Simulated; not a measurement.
# C2H10BNSi2: molecular dynamics, part 2 of 3

The plan is to follow the molecule's vibrations and see whether its bonds hold. The start is relaxed first. Runs: 73 steps of 0.5 fs under a Langevin thermostat at 1500 K; 99 steps of 2 fs at constant energy, with velocities drawn for 2000 K; 113 steps of 0.25 fs at constant energy, with velocities drawn for 300 K. SMILES of the start: BC[SiH]([SiH3])N=C.

UKS PBE0-D4/STO-3G. The steps go on from the part before.

### Step 7. Snapshots as a file

Positions (Å) and forces (eV/Å):

```xyz
16
time_fs=6.0 T=823 dE=1.4191
B    -1.395   -0.544   -1.376    0.166    0.465    1.777
C    -0.171    0.415   -1.385    1.325   -2.755   -3.884
Si    0.991    0.342    0.073    0.128    0.239    0.647
Si    1.231   -1.756    0.861    1.026   -0.407    0.358
N     0.354    1.443    1.417    1.538   -1.351   -2.162
C    -0.834    1.921    1.249   -0.778   -0.126    3.447
H    -2.281   -0.163   -0.689   -0.383   -0.515   -0.635
H    -1.340   -1.631   -1.838   -0.242    0.313    0.043
H     0.452   -0.023   -2.263   -0.618    1.176    1.569
H    -0.479    1.386   -1.743   -0.023    1.013    0.539
H     2.337    0.730   -0.299   -0.203    0.474   -0.166
H    -0.050   -2.075    1.443   -0.204   -0.782   -0.670
H     2.063   -1.871    2.051    0.069    0.503   -0.340
H     1.963   -2.647   -0.117   -1.418    0.656    0.761
H    -1.073    2.292    2.257   -1.228    1.374   -0.197
H    -1.757    1.806    0.644    0.845   -0.277   -1.089
16
time_fs=12.0 T=958 dE=1.1451
B    -1.399   -0.609   -1.427    0.617    0.513   -0.207
C    -0.178    0.399   -1.344   -1.808    0.639    0.619
Si    1.043    0.355    0.092   -0.867   -0.395    0.495
Si    1.228   -1.779    0.875   -1.932    1.589    1.351
N     0.390    1.465    1.389   -2.355    1.092   -0.347
C    -0.843    1.989    1.260    1.869   -1.653    2.716
H    -2.242   -0.453   -0.634   -0.442   -0.296   -0.025
H    -1.490   -1.454   -2.300    0.200    0.784    1.082
H     0.451    0.158   -2.122    1.900   -0.433   -2.930
H    -0.514    1.468   -1.536    0.244   -1.363    0.581
H     2.371    0.736   -0.334   -0.122    0.525   -0.125
H    -0.164   -2.082    1.268    0.755   -0.467   -0.664
H     1.930   -1.931    2.102    0.506    0.248    0.443
H     1.868   -2.629   -0.030    0.164   -0.927   -1.081
H    -1.222    2.406    2.282    0.372   -0.029   -2.192
H    -1.645    1.838    0.478    0.899    0.175    0.284
16
time_fs=18.0 T=957 dE=1.3585
B    -1.396   -0.642   -1.456   -0.219    1.101    0.610
C    -0.173    0.373   -1.341    1.491   -0.634   -0.954
Si    1.099    0.364    0.108   -1.675   -0.434   -0.226
Si    1.210   -1.792    0.909    1.918   -0.661   -0.931
N     0.388    1.520    1.342    1.921   -0.613    2.202
C    -0.797    1.996    1.329    0.290   -1.309   -4.595
H    -2.279   -0.831   -0.615    1.486    0.340   -0.819
H    -1.587   -1.079   -2.521   -0.013   -0.565   -0.099
H     0.510    0.395   -2.274   -1.734   -0.034    1.336
H    -0.613    1.377   -1.218   -0.117   -0.011   -0.375
H     2.378    0.855   -0.388   -0.271    0.170    0.267
H    -0.131   -2.224    0.921   -1.021   -0.200    0.755
H     1.982   -1.962    2.178   -0.884    0.110   -0.910
H     1.743   -2.814   -0.102   -0.188    1.675    1.142
H    -1.321    2.619    2.002   -0.176    1.161    2.190
H    -1.359    1.920    0.367   -0.807   -0.095    0.408
16
time_fs=24.5 T=813 dE=1.7150
B    -1.379   -0.635   -1.490    1.976    0.809   -3.226
C    -0.161    0.337   -1.339    1.021   -0.037   -0.557
Si    1.137    0.361    0.118   -2.067   -0.199   -0.711
Si    1.193   -1.809    0.945   -2.219    1.387   -1.418
N     0.440    1.586    1.319    3.032   -1.708    1.500
C    -0.748    2.001    1.304   -2.387    2.661   -1.548
H    -2.032   -1.113   -0.692   -0.624   -0.376    1.004
H    -1.591   -0.735   -2.687   -0.589   -0.515    1.426
H     0.264    0.620   -2.375   -0.521   -0.569    2.087
H    -0.757    1.197   -1.020   -0.347    0.895   -0.238
H     2.337    1.024   -0.360    0.101   -0.315    0.157
H    -0.187   -2.323    0.824    0.418    0.760    1.155
H     1.880   -1.961    2.150    0.376   -0.284    1.311
H     1.630   -2.732    0.002    1.580   -0.605   -1.149
H    -1.187    2.832    1.980    1.010   -1.526   -0.373
H    -1.360    1.916    0.371   -0.761   -0.379    0.580
16
time_fs=30.5 T=904 dE=1.5789
B    -1.330   -0.606   -1.567    0.174   -2.158    1.939
C    -0.155    0.305   -1.313   -0.626    1.242    2.723
Si    1.145    0.353    0.113   -1.400   -0.080   -0.467
Si    1.174   -1.798    0.968    1.871   -0.118    0.391
N     0.555    1.633    1.312   -2.784   -0.392   -0.841
C    -0.719    2.052    1.222    3.507   -0.599    1.378
H    -1.757   -1.340   -0.687    0.081    0.953   -1.161
H    -1.742   -0.581   -2.637   -0.832   -0.195   -0.665
H     0.120    0.687   -2.239    1.736    0.936   -2.232
H    -0.825    1.157   -0.966    0.259   -0.488   -0.264
H     2.309    1.098   -0.343    0.208   -0.759   -0.143
H    -0.191   -2.188    1.147   -0.320   -0.169   -0.265
H     1.777   -2.019    2.346   -0.372    0.457   -1.667
H     1.881   -2.674   -0.052   -0.883    0.847    1.208
H    -0.839    2.768    2.060   -1.413    0.275   -0.616
H    -1.578    1.779    0.535    0.794    0.250    0.681
16
time_fs=36.5 T=773 dE=2.0198
B    -1.289   -0.614   -1.630   -0.406   -1.126   -0.218
C    -0.137    0.318   -1.256    0.871    2.188   -3.480
Si    1.151    0.341    0.108   -0.734   -0.270    0.678
Si    1.165   -1.776    0.974   -2.355    2.395    0.962
N     0.605    1.670    1.284    0.180   -0.485   -1.528
C    -0.611    2.120    1.164   -0.521   -0.578    3.239
H    -1.482   -1.437   -0.854   -0.649   -0.849    0.526
H    -2.082   -0.582   -2.556    1.246    0.483    0.736
H     0.283    0.798   -2.216   -0.334   -0.872    1.496
H    -0.807    1.137   -0.974   -0.519    0.760    0.380
H     2.376    0.956   -0.400   -0.148   -0.557    0.034
H    -0.237   -2.080    1.361    0.743   -0.315   -1.310
H     1.676   -1.973    2.241    1.391    0.198    1.606
H     1.963   -2.481    0.107    0.527   -1.728   -1.485
H    -0.850    2.835    1.958    0.021    1.228   -0.013
H    -1.609    1.689    0.919    0.689   -0.472   -1.624
```

Reading of run 1. Against a set 1500 K the second half averages 842 K with a spread of 127 K; 105 meV/atom has gone into potential energy, and a thermostat that acts over some 200 fs has not made it up in 36 fs. No bond forms or breaks.

### Step 8. Run 2

99 steps of 2 fs at constant energy, with velocities drawn for 2000 K, starting from the last frame of an earlier run, with new velocities.

File input.yaml:

```yaml
crystal:
  periodic: [false, false, false]
  atoms:
    - { symbol: B, position_ang: [-1.289404, -0.614362, -1.630234] }
    - { symbol: C, position_ang: [-0.137283, 0.317905, -1.255751] }
    - { symbol: Si, position_ang: [1.151416, 0.34046, 0.107902] }
    - { symbol: Si, position_ang: [1.164861, -1.776416, 0.974374] }
    - { symbol: "N", position_ang: [0.605288, 1.66977, 1.284414] }
    - { symbol: C, position_ang: [-0.611045, 2.120058, 1.163729] }
    - { symbol: H, position_ang: [-1.481855, -1.437157, -0.853656] }
    - { symbol: H, position_ang: [-2.081886, -0.582041, -2.555905] }
    - { symbol: H, position_ang: [0.282615, 0.798037, -2.215581] }
    - { symbol: H, position_ang: [-0.806747, 1.136722, -0.974319] }
    - { symbol: H, position_ang: [2.37561, 0.955659, -0.399539] }
    - { symbol: H, position_ang: [-0.236634, -2.079578, 1.360533] }
    - { symbol: H, position_ang: [1.676145, -1.972993, 2.24132] }
    - { symbol: H, position_ang: [1.962635, -2.4812, 0.107329] }
    - { symbol: H, position_ang: [-0.849901, 2.834716, 1.957565] }
    - { symbol: H, position_ang: [-1.609455, 1.689136, 0.918649] }
magnetization:
  spin_polarized: true
basis:
  gaussian: { orbitals: STO-3G }
hamiltonian:
  xc: pbe0
  dispersion: d4
md:
  timestep: 2.0
  n_steps: 99
  ensemble: nve
  temperature: 2000.0
  initial_velocities: maxwell_boltzmann
  seed: 552267
```

Launch:

```
$ dft run input.yaml --threads 1 --pin off --max-ram 2048MiB --backend cpu --events-out ev --progress --plain --runs-dir out
```

What it wrote (excerpt; [...] marks lines left out):

```text
Warning: RAYON_NUM_THREADS=1 ignored (pool sized by the plan → 1); use --threads N
[...]
Functional definition: PBE0
[...]
676 factors; integrals over basis functions are off by at most 2.8e-5 eV
[...]
mean field -19908.41902062 eV, -731.6209045966 hartree, gradient 1.4e-5 eV, S^2 0.000000; 0 other end points of the search recorded, 0 dependent functions left out
[...]
reference -19908.41904130 eV, -731.6209053567 hartree; 31, 31 occupied and 17, 17 virtual orbitals, 676 factors
[...]
md step    36: t =    72.00 fs  T =  1763.3 K  F+E_penalty+E_count = -19908.19830003 eV  E_kin = 3.190930 eV  conserved = -19905.00737045 eV  (30 SCF iters, 9 dispersion substeps)
[...]
md step    47: t =    94.00 fs  T =  1584.2 K  F+E_penalty+E_count = -19907.91453714 eV  E_kin = 2.866878 eV  conserved = -19905.04765879 eV  (31 SCF iters, 9 dispersion substeps)
md step    48: t =    96.00 fs  T =  1780.9 K  F+E_penalty+E_count = -19908.21542590 eV  E_kin = 3.222711 eV  conserved = -19904.99271486 eV  (31 SCF iters, 9 dispersion substeps)
```

### Step 9. The output, continued: dynamics from the last frame of an earlier run

The log, continued (excerpt; [...] marks lines left out):

```text
md step    49: t =    98.00 fs  T =  2042.0 K  F+E_penalty+E_count = -19908.84691756 eV  E_kin = 3.695258 eV  conserved = -19905.15165963 eV  (31 SCF iters, 9 dispersion substeps)
[...]
md step    61: t =   122.00 fs  T =  1489.0 K  F+E_penalty+E_count = -19907.83388119 eV  E_kin = 2.694595 eV  conserved = -19905.13928617 eV  (32 SCF iters, 9 dispersion substeps)
[...]
Atom 12 at     2.999416    -1.549398     1.817445 Å, force    -2.921313     0.213536    -0.214916 eV/Å
Atom 13 at     1.707606    -3.248856     0.988548 Å, force    -0.711181     2.239451    -0.577437 eV/Å
Atom 14 at    -0.025762     3.754719     0.803728 Å, force    -0.074212    -1.627470    -0.527003 eV/Å
Atom 15 at     1.282609     2.583044     0.120665 Å, force     0.585316     0.757365    -1.516374 eV/Å
Dipole moment:     0.186876    -0.033562    -0.051663 e Å
```

Run time: 8.5 min. Hardware: 1 thread of an x86-64 CPU, shared host; peak memory 0.21 GiB.

### Step 10. The trajectory

The trajectory, every 8 steps (energies from step 0):

| time (fs) | T (K) | potential energy change (meV/atom) | total energy change (meV/atom) |
| --- | --- | --- | --- |
| 0.0 | 2000 | 0.0 | 0.00 |
| 16.0 | 1437 | 69.7 | 6.03 |
| 32.0 | 1626 | 44.8 | 2.43 |
| 48.0 | 1432 | 70.9 | 6.71 |
| 64.0 | 1286 | 87.6 | 6.85 |
| 80.0 | 1845 | 24.0 | 6.42 |
| 96.0 | 1781 | 34.7 | 9.96 |
| 112.0 | 1555 | 58.5 | 8.18 |
| 128.0 | 1805 | 26.2 | 4.14 |
| 144.0 | 1901 | 22.0 | 10.83 |
| 160.0 | 2016 | 2.2 | 4.02 |
| 176.0 | 1564 | 58.4 | 9.07 |
| 192.0 | 1841 | 24.7 | 6.78 |
| 198.0 | 1563 | 53.0 | 3.60 |

time (fs), T (K) and a bar:
```
      0.0       2000 ###########################
      8.0       1660 ################
     18.0       1488 ##########
     26.0       1692 #################
     34.0       1529 ############
     44.0       1483 ##########
     52.0       1464 ##########
     60.0       1294 ####
     68.0       1892 #######################
     78.0       1697 #################
     86.0       1818 #####################
     94.0       1584 ##############
    104.0       1563 #############
    112.0       1555 #############
    120.0       1176 
    130.0       1753 ###################
    138.0       1162 
    146.0       2030 ############################
    154.0       1725 ##################
    164.0       1624 ###############
    172.0       1864 ######################
    180.0       1528 ############
    190.0       2099 ##############################
    198.0       1563 #############
```

### Step 11. Snapshots as a file

Extended XYZ, with forces in eV/Å:

```xyz
16
time_fs=32.0 T=1626 dE=0.7160
B    -0.923   -1.000   -1.765   -0.882   -1.870    2.510
C    -0.312    0.308   -1.431    0.568    2.791    1.755
Si    0.910    0.292    0.193   -2.009    2.308   -1.349
Si    1.111   -1.810    0.862    3.461    1.040    2.046
N     0.723    1.871    1.341    1.632   -0.958   -1.712
C    -0.408    2.503    1.452   -1.083   -1.960    2.870
H    -1.669   -1.179   -0.856   -0.668   -0.995   -1.038
H    -0.570   -1.928   -2.449   -0.218    1.190    0.203
H     0.410    0.636   -2.103    1.596    1.034   -2.039
H    -0.974    1.210   -1.253    0.232   -1.485   -0.011
H     2.057    0.634   -0.647    0.237   -0.129    0.958
H     0.119   -2.488    1.587   -1.479   -0.855   -0.644
H     2.051   -1.780    2.040   -0.399    0.152   -1.371
H     1.939   -2.232   -0.276   -0.909   -0.847    0.462
H    -0.487    3.339    2.264    0.185   -1.008   -1.947
H    -1.329    1.858    1.346   -0.263    1.589   -0.694
16
time_fs=66.0 T=1407 dE=1.2463
B    -0.450   -1.099   -1.614   -2.247   -3.384   -0.776
C    -0.489    0.330   -1.414   -2.716    1.300    0.945
Si    0.704    0.415    0.034    2.418   -1.436   -1.774
Si    1.079   -1.746    0.915    2.848   -1.779    1.854
N     0.709    1.552    1.290   -1.486    3.916    3.286
C    -0.122    2.548    1.613   -0.219   -5.267   -4.498
H    -1.547   -1.636   -1.641    1.556   -0.010    0.173
H     0.527   -1.703   -1.631    0.254   -0.366   -0.791
H     0.211    0.831   -1.991    0.584    1.651   -2.356
H    -1.554    0.638   -1.493    1.245    0.937    0.569
H     1.853    0.909   -0.886   -0.962   -1.062    1.894
H     0.036   -2.388    1.743   -0.327    0.497   -1.303
H     2.139   -2.017    2.103   -1.401    1.318   -2.558
H     1.590   -2.652   -0.251   -0.928    1.265    2.071
H    -0.167    2.875    2.597    0.583    1.859    2.831
H    -1.083    2.680    1.023    0.800    0.561    0.433
16
time_fs=100.0 T=1785 dE=0.4804
B    -0.360   -1.010   -2.069   -2.203   -0.081   -2.930
C    -0.651    0.238   -1.219   -0.450   -0.021   -1.350
Si    0.838    0.315   -0.132   -0.039    1.998    1.179
Si    1.008   -1.477    1.073    2.226   -4.949    3.828
N     0.579    1.220    1.569   -1.165    3.878   -2.044
C     0.019    2.462    1.534    0.483   -1.822   -0.315
H    -0.119   -1.939   -1.459    0.619   -1.302    0.231
H    -0.721   -1.147   -3.265    1.133    0.399    1.950
H    -0.751    1.148   -1.843   -0.606   -0.380    0.586
H    -1.642   -0.171   -0.827    1.119    1.162    0.283
H     1.923    0.757   -1.078   -0.666   -0.237    1.228
H    -0.241   -2.127    1.524    0.114    1.219   -0.392
H     1.752   -1.138    2.404   -1.223   -0.212   -2.152
H     1.679   -2.849    0.803   -0.445    2.281   -0.585
H    -0.142    2.952    2.555    0.094   -0.452   -1.323
H    -0.380    3.104    0.619    1.008   -1.482    1.807
16
time_fs=132.0 T=1412 dE=1.2473
B    -0.565   -0.665   -2.594   -1.432    1.285    1.390
C    -0.762   -0.126   -1.072    0.574    2.417   -1.747
Si    1.003    0.326   -0.069   -6.160   -2.637    2.822
Si    1.067   -1.490    1.293   -2.561    0.605   -3.480
N     0.333    1.261    1.520    2.141   -3.312   -1.048
C     0.086    2.481    1.326    0.247    3.593   -1.937
H     0.132   -1.596   -2.697    0.221   -0.093   -0.514
H    -1.261   -0.218   -3.496    1.128   -0.564    0.831
H    -1.528    0.740   -1.000    1.829   -1.058   -0.306
H    -1.360   -0.941   -0.650    0.735   -0.648    0.977
H     2.143    0.748   -0.763    0.913    0.841   -0.732
H    -0.198   -2.117    1.498   -1.146    1.141    0.561
H     1.734   -1.558    2.409    2.350    0.799    4.448
H     1.468   -2.674    0.816    2.093   -2.634   -2.285
H     0.098    3.207    2.165   -0.933   -0.104   -0.013
H     0.037    2.929    0.286    0.001    0.370    1.033
16
time_fs=164.0 T=1624 dE=0.7797
B    -0.533   -0.005   -2.636   -1.726   -0.694    0.204
C    -0.669   -0.364   -1.081    3.449   -1.374   -2.195
Si    0.726    0.137    0.200    2.204   -2.094   -3.621
Si    1.289   -1.696    1.376    1.610   -3.383    2.919
N     0.219    1.468    1.101   -2.360    1.406    2.055
C     0.092    2.735    1.037    0.960    0.865    0.883
H    -0.298   -0.716   -3.577    0.901    0.049    1.268
H    -1.203    0.860   -3.020    0.238    1.125    0.050
H    -1.387    0.223   -0.627   -3.083    1.234    0.645
H    -0.947   -1.453   -1.165    0.433    0.974    1.251
H     2.013    0.532   -0.485   -1.075   -0.346    0.304
H     0.228   -2.374    2.190    0.458    1.821    0.112
H     2.590   -1.418    2.233   -2.449   -0.274   -1.228
H     1.572   -3.124    0.903    0.315    2.198   -1.049
H    -0.369    3.440    1.833    0.162   -1.675   -0.686
H     0.637    3.377    0.323   -0.037    0.168   -0.911
16
time_fs=198.0 T=1563 dE=0.8487
B    -0.311    0.686   -2.105   -2.120   -3.989   -1.479
C    -0.709   -0.494   -1.079   -1.938    2.111   -0.289
Si    0.558   -0.040    0.142    2.312    1.753    3.088
Si    1.464   -1.799    1.478    2.359   -2.283    0.555
N    -0.250    1.587    1.063    0.539    0.062   -2.387
C     0.264    2.692    0.477   -0.166   -1.749    3.398
H    -0.086    0.302   -3.216    0.820    0.704    0.647
H    -0.670    1.762   -1.930    0.422    0.859    0.527
H    -1.661   -0.134   -0.584    0.870   -0.664   -0.468
H    -0.820   -1.573   -1.307    0.469    0.807   -0.528
H     1.755    0.584   -0.542   -0.949   -0.654    0.356
H     0.700   -2.316    2.662    0.504    1.459   -0.585
H     2.999   -1.549    1.817   -2.921    0.213   -0.215
H     1.708   -3.249    0.989   -0.711    2.240   -0.577
H    -0.026    3.755    0.804   -0.074   -1.627   -0.527
H     1.283    2.583    0.121    0.585    0.757   -1.516
```

On run 2: The temperature starts at 2000 K and averages 1631 K in the second half, where it ranges from 1162 to 2116 K. The total energy strays from its start by at most 17.54 meV/atom, 9.6 % of the mean kinetic energy, which is poor: the step of 2 fs is too long for the fastest motion. The bonds all hold.

### Step 12. Run 3

113 steps of 0.25 fs at constant energy, with velocities drawn for 300 K, from the relaxed start. H is given a mass of 3.016 u.

File input.yaml:

```yaml
crystal:
  periodic: [false, false, false]
  atoms:
    - { symbol: B, position_ang: [-1.382216, -0.477888, -1.272445] }
    - { symbol: C, position_ang: [-0.142519, 0.393195, -1.503642] }
    - { symbol: Si, position_ang: [0.952986, 0.33395, 0.05813] }
    - { symbol: Si, position_ang: [1.24231, -1.745815, 0.872878] }
    - { symbol: "N", position_ang: [0.357611, 1.392259, 1.401627] }
    - { symbol: C, position_ang: [-0.847996, 1.852795, 1.322938] }
    - { symbol: H, position_ang: [-2.399928, -0.01974, -0.910512] }
    - { symbol: H, position_ang: [-1.309202, -1.643368, -1.390174] }
    - { symbol: H, position_ang: [0.507854, -0.004976, -2.292086] }
    - { symbol: H, position_ang: [-0.349898, 1.448552, -1.7104] }
    - { symbol: H, position_ang: [2.224567, 0.90986, -0.325447] }
    - { symbol: H, position_ang: [0.006068, -2.266053, 1.404113] }
    - { symbol: H, position_ang: [2.230849, -1.740314, 1.923559] }
    - { symbol: H, position_ang: [1.695244, -2.626564, -0.176738] }
    - { symbol: H, position_ang: [-1.232274, 2.493427, 2.138419] }
    - { symbol: H, position_ang: [-1.576357, 1.678079, 0.504081] }
magnetization:
  spin_polarized: true
basis:
  gaussian: { orbitals: STO-3G }
hamiltonian:
  xc: pbe0
  dispersion: d4
md:
  timestep: 0.25
  n_steps: 113
  ensemble: nve
  temperature: 300.0
  initial_velocities: maxwell_boltzmann
  seed: 890427
  masses: [{ species: H, mass: 3.016 }]
```

Launch:

```
$ dft run input.yaml --threads 1 --pin off --max-ram 2048MiB --backend cpu --events-out ev --progress --plain --runs-dir out
```

What it wrote (excerpt; [...] marks lines left out):

```text
Warning: RAYON_NUM_THREADS=1 ignored (pool sized by the plan → 1); use --threads N
[...]
Functional definition: PBE0
[...]
679 factors; integrals over basis functions are off by at most 1.7e-5 eV
[...]
mean field -19910.42633379 eV, -731.6946719951 hartree, gradient 1.5e-5 eV, S^2 0.000000; 0 other end points of the search recorded, 0 dependent functions left out
[...]
reference -19910.42635433 eV, -731.6946727498 hartree; 31, 31 occupied and 17, 17 virtual orbitals, 679 factors
[...]
md step    52: t =    13.00 fs  T =   115.1 K  F+E_penalty+E_count = -19910.45623197 eV  E_kin = 0.208214 eV  conserved = -19910.24801763 eV  (25 SCF iters)
md step    53: t =    13.25 fs  T =   113.7 K  F+E_penalty+E_count = -19910.45374795 eV  E_kin = 0.205731 eV  conserved = -19910.24801694 eV  (25 SCF iters)
md step    54: t =    13.50 fs  T =   113.0 K  F+E_penalty+E_count = -19910.45244678 eV  E_kin = 0.204428 eV  conserved = -19910.24801829 eV  (25 SCF iters)
```

### Step 13. The output, continued: dynamics from the start

The log, continued (excerpt; [...] marks lines left out):

```text
md step    55: t =    13.75 fs  T =   112.9 K  F+E_penalty+E_count = -19910.45230929 eV  E_kin = 0.204288 eV  conserved = -19910.24802173 eV  (25 SCF iters)
[...]
md step    69: t =    17.25 fs  T =   147.5 K  F+E_penalty+E_count = -19910.51499410 eV  E_kin = 0.266890 eV  conserved = -19910.24810407 eV  (25 SCF iters)
[...]
Atom 12 at     2.379444    -1.653178     1.781726 Å, force    -0.756928    -0.265818    -0.594817 eV/Å
Atom 13 at     1.485346    -2.645808    -0.242155 Å, force     0.039292     0.286687     0.402574 eV/Å
Atom 14 at    -1.246073     2.500952     2.263105 Å, force     0.768938    -0.788858    -1.183297 eV/Å
Atom 15 at    -1.615611     1.615989     0.602941 Å, force     0.457119     0.508145     0.581893 eV/Å
Dipole moment:     0.058215     0.004234    -0.133711 e Å
```

It took 9.3 min on 1 thread of an x86-64 CPU, shared host; peak memory 0.21 GiB.

### Step 14. Frames and traces

The trajectory, every 9 steps (energies from step 0):

| time (fs) | T (K) | potential energy change (meV/atom) | total energy change (meV/atom) |
| --- | --- | --- | --- |
| 0.0 | 300 | 0.0 | 0.00 |
| 2.2 | 225 | 8.5 | 0.02 |
| 4.5 | 138 | 18.3 | 0.03 |
| 6.8 | 156 | 16.3 | 0.02 |
| 9.0 | 175 | 14.2 | 0.01 |
| 11.2 | 140 | 18.1 | 0.02 |
| 13.5 | 113 | 21.2 | 0.02 |
| 15.8 | 129 | 19.3 | 0.02 |
| 18.0 | 156 | 16.3 | 0.02 |
| 20.2 | 176 | 14.0 | 0.01 |
| 22.5 | 167 | 15.1 | 0.01 |
| 24.8 | 132 | 19.0 | 0.02 |
| 27.0 | 132 | 19.0 | 0.02 |
| 28.2 | 153 | 16.7 | 0.02 |

time (fs), T (K) and a bar:
```
      0.0        300 ##############################
      1.2        273 ##########################
      2.5        212 ################
      3.8        156 #######
      5.0        135 ####
      6.2        147 ######
      7.2        165 ########
      8.5        176 ##########
      9.8        167 #########
     11.0        145 #####
     12.2        123 ##
     13.5        113 
     14.8        118 #
     16.0        132 ###
     17.2        147 ######
     18.5        161 ########
     19.8        173 ##########
     21.0        178 ##########
     22.0        173 ##########
     23.2        155 #######
     24.5        136 ####
     25.8        126 ##
     27.0        132 ###
     28.2        153 ######
```

(Continued in part 3 of 3.)
